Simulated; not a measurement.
# LiRh: what a guessed cell relaxes into, part 4 of 4

The task: take a trial cell of LiRh to zero force and stress.

DFT PBE, scalar-relativistic, plane waves, PAW. Earlier steps stand in the parts before.

## 7. Changing settings: mp_grid.grid [5, 5, 1], scf.algorithm density_mixing, dr2_threshold 1.0e-06

input.yaml

```yaml
crystal:
  lattice:
    - [2.7929080248, 0.0, 0.0]
    - [0.0, 2.7929080248, 0.0]
    - [0.0, 0.0, 32.1384382]
  atoms:
    - { symbol: Li, position: [0.0, 0.0, 0.2800384992] }
    - { symbol: Li, position: [0.5, 0.5, 0.2800384992] }
    - { symbol: Rh, position: [0.5, 0.0, 0.3448195385], spin: 0.78 }
    - { symbol: Rh, position: [0.0, 0.5, 0.2152574599], spin: 0.78 }
  periodic: [true, true, false]
basis:
  ecutwfc: 420
kpoints:
  mp_grid: { grid: [5, 5, 1] }
hamiltonian:
  xc: pbe
scf:
  occupations: { method: gaussian, width: 0.1 }
  algorithm: density_mixing
  convergence: { dr2_threshold: 1.0e-06 }
output:
  forces: true
  eigenvalues: true
  stress: true
magnetization:
  spin_polarized: true
```

Launch:

```bash
$ dft run input.yaml --threads 1 --pin off --max-ram 2048MiB --backend cpu --events-out ev --progress --plain --runs-dir out
```

The program printed:

```text
Warning: scf.convergence.dr2_threshold = 1e-6 eV is looser than this run's default, which is 1e-7 eV or tighter. The error in the forces grows as the threshold's square root, so leave the key out unless less accurate forces are enough
Warning: output.stress: scf.convergence.dr2_threshold = 1e-6 eV is looser than the 4e-10 eV advised for a printed stress (1e-10 eV for each atom of the cell: 4). What an SCF threshold leaves in a stress goes as its square root, and in the free energy as the threshold itself, and one threshold admits the most on a small cell: of the crystals measured, under no hybrid functional and no lock of the moments, on runs that ended without the residual-converged pass, on stresses that held no estimate of that error, the worst erred by over 100 MPa in a component at 1e-7 eV an atom and by under 5 at 1e-10. Set scf.convergence.dr2_threshold to 4e-10 eV or tighter. The threshold is an SCF's pass mark: one that does not reach it within its budget of iterations ends unconverged, or closes short of it on a stop that the run arms, and scf.convergence.dr2_threshold's page says what that costs each kind of run
Warning: RAYON_NUM_THREADS=1 ignored (pool sized by the plan → 1); use --threads N
Engine: dft, x86_64-unknown-linux-gnu
Pseudopotentials: kind: paw
Pseudopotential: Li, paw, valence charge 3, recommended cutoff 420 eV (normal), Li.paw
Pseudopotential: Rh, paw, valence charge 17, recommended cutoff 420 eV (normal), Rh.paw
Functional definition: PBE
  parameter kappa = 0.804
  parameter beta = 0.06672455060314922
  exchange = pbe_x(kappa = kappa, mu = beta*pi^2/3)
  correlation = pbe_c(beta = beta)
Crystal: 4 atoms, lattice volume = 250.691 Å³
Basis set: ecut = 420 eV, 4999 PW (Γ), exchange–correlation on 40×40×432 points (8 copies of the dense FFT grid, shifted against one another)
Bands: 25, of which v1, the nominal top of the filled ones, is band 20 counted from 1 (19 counted from 0)
Symmetry: 16 space group operations
Space group: P4/nmm (ITA 129), of the structure as read, at distance tolerance 6.3e-5 Å
Magnetic group: BNS 129.411 (UNI 1071), of the structure as read, at distance tolerance 6.3e-5 Å
k-points: 6 of 25
Non-local potential: Li, projectors of the file, l = 0: 3, l = 1: 2, l = 2: 1
Non-local potential: Rh, projectors of the file, l = 0: 3, l = 1: 2, l = 2: 2, l = 3: 1
PAW form: soft (Blöchl's): semilocal exchange-correlation on the pseudo side does not see the compensation charge
PAW one-centre angular grid: Li, 110 points (default); XC on 64 Gauss nodes
PAW one-centre angular grid: Rh, 590 points (default); XC on 64 Gauss nodes
Initial density: superposition of atomic densities (neutral atoms: chi_scale 0, normalization atom)
Starting moments: Σ|m| = 1.56 μB on 2 of 4 sites
Initial wavefunctions: pseudopotential atomic-orbital guess
Functional: x = pbe(κ = 0.804, μ = 0.2195149727645171), c = pbe(β = 0.06672455060314922)
SCF iter   1: F=—  HF=-13217.765978 eV  |F-HF|=—  |Δ(HF+E_count)|=         —  Δρ=3.97e-2 (↑3.97e-2 ↓2.39e-2)  dr2=4.62e1  dr2_m=3.60e-1  M=0.170 μB ∫|m|=0.263 μB  β_m=0.30  ethr=3.10e-3  ⟨swp⟩=17.6  Hψ=2831  notcnv=0
Mixer restart at iter 1: flushing history
preconditioner: auto → LDOS  [metal: Δε(μ)=0.068 eV  Ē_g=4.913 eV  σ=0.100 eV  W_gap=0.36  n_scr=20 (ndim 8)  ℏωp=10.5 eV  f_vac=0.734  D(μ)=3.23/eV (n_scr^D=14)]
spin=Collinear: LDOS preconditioning applied to the charge; magnetization (m = ρ↑ − ρ↓) channel mixes plain (no charge-response kernel on spin).
SCF iter   2: F=—  HF=-13211.703275 eV  |F-HF|=—  |Δ(HF+E_count)|=    6.06e0  Δρ=9.63e-3 (↑9.63e-3 ↓8.95e-3)  dr2=4.33e-1  dr2_m=2.75e-2  M=1.027 μB ∫|m|=1.078 μB  β_m=0.30  ethr=3.10e-3  ⟨swp⟩=5.2  Hψ=986  notcnv=0  defer=6
SCF iter   3: F=—  HF=-13211.679018 eV  |F-HF|=—  |Δ(HF+E_count)|=   2.43e-2  Δρ=6.23e-3 (↑6.23e-3 ↓5.75e-3)  dr2=1.64e-1  dr2_m=1.35e-2  M=0.991 μB ∫|m|=1.050 μB  β_m=0.56  ethr=1.08e-3  ⟨swp⟩=2.5  Hψ=523  notcnv=0  defer=4
SCF iter   4: F=—  HF=-13211.728899 eV  |F-HF|=—  |Δ(HF+E_count)|=   4.99e-2  Δρ=1.58e-3 (↑1.57e-3 ↓1.58e-3)  dr2=9.88e-3  dr2_m=5.84e-4  M=0.941 μB ∫|m|=1.017 μB  β_m=0.78  ethr=4.09e-4  ⟨swp⟩=2.8  Hψ=709  notcnv=0  defer=4
SCF iter   5: F=—  HF=-13211.731964 eV  |F-HF|=—  |Δ(HF+E_count)|=   3.06e-3  Δρ=1.27e-3 (↑1.22e-3 ↓1.27e-3)  dr2=8.32e-3  dr2_m=6.51e-5  M=0.944 μB ∫|m|=1.026 μB  β_m=0.67  ethr=2.47e-5  ⟨swp⟩=3.4  Hψ=765  notcnv=0  defer=5
SCF iter   6: F=—  HF=-13211.729662 eV  |F-HF|=—  |Δ(HF+E_count)|=   2.30e-3  Δρ=5.34e-4 (↑5.00e-4 ↓5.34e-4)  dr2=1.24e-3  dr2_m=1.61e-5  M=0.936 μB ∫|m|=1.020 μB  β_m=0.83  ethr=2.08e-5  ⟨swp⟩=3.0  Hψ=527  notcnv=0  defer=5
SCF iter   7: F=—  HF=-13211.729336 eV  |F-HF|=—  |Δ(HF+E_count)|=   3.26e-4  Δρ=1.94e-4 (↑1.60e-4 ↓1.94e-4)  dr2=2.10e-4  dr2_m=2.02e-6  M=0.933 μB ∫|m|=1.018 μB  β_m=0.92  ethr=3.11e-6  ⟨swp⟩=2.2  Hψ=543  notcnv=0  defer=5
SCF iter   8: F=—  HF=-13211.729260 eV  |F-HF|=—  |Δ(HF+E_count)|=   7.62e-5  Δρ=1.50e-5 (↑1.50e-5 ↓1.31e-5)  dr2=7.82e-7  dr2_m=1.77e-7  M=0.931 μB ∫|m|=1.017 μB  β_m=0.96  ethr=5.24e-7  ⟨swp⟩=3.4  Hψ=658  notcnv=0  defer=5
SCF iter   9: F=—  HF=-13211.729260 eV  |F-HF|=—  |Δ(HF+E_count)|=   2.44e-7  Δρ=5.90e-6 (↑5.90e-6 ↓5.43e-6)  dr2=4.45e-7  dr2_m=1.30e-8  M=0.930 μB ∫|m|=1.016 μB  β_m=0.95  ethr=1.95e-9  ⟨swp⟩=4.3  Hψ=767  notcnv=0  defer=5
iter 10 met the thresholds in force, and the SCF goes on: an eigenvalue changes by 0.70 meV, over its tolerance of 0.50 meV (output.eigenvalues, Limitations)
SCF iter  10: F=-13211.729260 eV  HF=-13211.729260 eV  |F-HF|=7.13e-9  |Δ(HF+E_count)|=   5.39e-8  Δρ=1.85e-6 (↑1.53e-6 ↓1.85e-6)  dr2=1.55e-8  dr2_m=4.75e-10  M=0.930 μB ∫|m|=1.016 μB  β_m=0.89  ethr=1.11e-9  ⟨swp⟩=11.8  Hψ=1981  notcnv=0
iter 11 met the thresholds in force, and the SCF goes on: an eigenvalue changes by 0.57 meV, over its tolerance of 0.50 meV (output.eigenvalues, Limitations)
SCF iter  11: F=-13211.729260 eV  HF=-13211.729260 eV  |F-HF|=2.22e-10  |Δ(HF+E_count)|=   1.30e-8  Δρ=5.02e-7 (↑3.19e-7 ↓5.02e-7)  dr2=1.56e-9  dr2_m=8.61e-11  M=0.930 μB ∫|m|=1.016 μB  β_m=1.00  ethr=3.89e-11  ⟨swp⟩=3.5  Hψ=1050  notcnv=0
Mixer restart at iter 11: flushing history
SCF iter  12: F=-13211.729260 eV  HF=-13211.729260 eV  |F-HF|=3.97e-8  |Δ(HF+E_count)|=   6.89e-9  Δρ=1.73e-6 (↑1.21e-6 ↓1.73e-6)  dr2=4.43e-8  dr2_m=2.88e-10  M=0.930 μB ∫|m|=1.016 μB  ethr=3.90e-12  ⟨swp⟩=1.8  Hψ=1110  notcnv=0
SCF 1 converged in 12 iterations: F = -13211.729260 eV  dr2 = 4.43e-8
SCF converged after 12 iterations
an eigenvalue changed by more than its tolerance at an iteration that met the thresholds in force, so the SCF went on 2 times, its first undamped step at iteration 11: the last check found none over its tolerance
Magnetization: 0.9297 μB (20.4649 up, 19.5351 down)
Absolute magnetization: 1.0162 μB (∫|ρ↑−ρ↓|, with the PAW one-centre terms)
Spin contamination: 0.0076 ħ² per cell (⟨S²⟩ above its minimum at these occupations)
Per-site moments (μB) at R_I (Å): [(-0.006908426964323943, 0.8146397339711425), (-0.006908426964324043, 0.8146397339711425), (0.4396966968980444, 1.034104443260056), (0.4396966968980442, 1.034104443260056)]
Free energy (F): -13211.729260 eV
Harris-Foulkes:  -13211.729260 eV  (|F-HF|=3.97e-8)
Internal energy: -13211.712575 eV  (E = F + TS)
E sigma→0 (E₀):  -13211.720917 eV
Entropy (-TS):   -0.016685 eV (-4.171 meV/atom)
Fermi energy:    -4.643753 eV
--- Per-component energies (eV) ---
  E_band       = -1261.817957
  E_kinetic    = 1193.390639
  E_local      = -111994.046842  (includes V_loc(G=0)·N_el)
  E_nonlocal   = 652.168302
  E_hartree    = 55020.287757
  E_xc         = -462.356193
  E_vxc        = -580.539942  (∫ρ·V_xc dr)
  E_paw        = -7219.669262  (= ΣΔE_a)
  E_vpaw       = -573.370447  (= ΣTr[D̂ρ^β])
  E_aug_tail   = 0.001832  (compensation charges beyond the density's cutoff)
  E_ewald      = 49598.511192
  E_smearing   = -0.016685  (= −TS)
  E_closure    = -0.000000  (closes the sum)
  Σ components = -13211.729260   (vs F -13211.729260, Δ=0.00e0)
--- Forces (eV/Å), atoms counted from 1 ---
  atom   1  Li     0.00000000     0.00000000     0.00000000
  atom   2  Li     0.00000000     0.00000000     0.00000000
  atom   3  Rh     0.00000000     0.00000000    -0.05244876
  atom   4  Rh     0.00000000     0.00000000     0.05244876
  max |Σ_I F_I| component: 6.94e-18 eV/Å
--- 2D stress c σ (N/m, compression-positive) ---
       -0.484627       0.000000       0.000000
        0.000000      -0.484627       0.000000
        0.000000       0.000000       0.000000
  P = ½ c Tr σ = -0.4846 N/m
--- Band table (eV; the first three rows and the last of 12) ---
  k-point 0 ↑: bands = ["-82.4268", "-82.4268", "-50.8996", "-50.2936", "-50.2936", "-50.2936", "-50.2936", "-50.1684", "-50.1293", "-50.1231", "-9.3052", "-9.1841", "-8.0508", "-8.0203", "-7.1805", "-6.6621", "-5.1842", "-5.1842", "-5.0570", "-5.0570", "-4.4135", "-4.4116", "-4.1288", "-3.5696", "-0.0126"]
  k-point 1 ↑: bands = ["-82.4188", "-82.4188", "-50.8236", "-50.3906", "-50.3833", "-50.2861", "-50.2861", "-50.1914", "-50.1517", "-50.1239", "-8.6257", "-8.4479", "-7.5669", "-7.3650", "-6.8637", "-6.4921", "-6.2015", "-6.0602", "-5.0978", "-4.9920", "-4.8882", "-4.8843", "-2.9418", "-2.2000", "0.7300"]
  k-point 2 ↑: bands = ["-82.4058", "-82.4058", "-50.6439", "-50.5479", "-50.5084", "-50.3649", "-50.2739", "-50.2739", "-50.1302", "-50.1188", "-7.8172", "-7.7599", "-7.5596", "-7.4435", "-6.3946", "-6.1736", "-5.5737", "-5.5701", "-4.9256", "-4.8911", "-4.7264", "-4.5076", "-1.6956", "-1.2668", "0.6195"]
  k-point 5 ↓: bands = ["-82.0395", "-82.0395", "-50.5278", "-50.4561", "-50.1441", "-50.1428", "-50.1299", "-50.1256", "-49.7760", "-49.7722", "-7.7782", "-7.7290", "-6.5496", "-6.5272", "-6.3592", "-6.2640", "-5.9009", "-5.8866", "-4.0266", "-4.0031", "-2.7478", "-2.1575", "-1.0785", "0.2548", "2.0747"]
```

Wall time 6.2 s (1 thread of Intel Xeon Platinum 8488C (Sapphire Rapids), shared host); peak memory 0.54 GiB.

```
    run     ending   energy change  gap (eV)  abs. moment (μB)  force (eV/Å)  cycles     time
 step 6  converged               0      0.00              1.57          0.00       -  2.7 min
variant  converged  -22.1 meV/atom      0.00              1.02          0.05      12    6.2 s
```

Changing the k-point mesh, solver and convergence setting moves the energy by -22.1 meV/atom, and the absolute moment goes from 1.57 to 1.02 μB and the largest force goes from 0.00 to 0.05 eV/Å. The energy is not variational in the mesh, so the sign tells nothing. The moments differ too, so a change of magnetic state is mixed in. Of the settings changed, the mesh is the one that moves energies this far. The variant is not converged in its settings.

## 8. Results

This closing draws on all 4 parts. Changes of volume or cell count from the first structure of part 1.

```
                              quantity                                value
symmetry at the end (tolerance 0.05 Å)          layer group p4/nmm (No. 64)
                          relaxed cell  a = 2.793 Å, b = 2.793 Å, γ = 90.0°
                                  area                         1.95 Å²/atom
    thickness between outermost nuclei                               4.16 Å
              energy over the elements                        +0.88 eV/atom
                       gap on the mesh                         none (metal)
                          total moment                         1.42 μB/cell
```

What this shows: The layer group p4/nmm (No. 64) is kept, and the area per atom shrinks by 57.8 % from the first guess. With a positive formation energy it can't be a ground state. No finished test with a distortion of lower symmetry is shown, so the end may be a saddle point. Other magnetic orders were not searched.
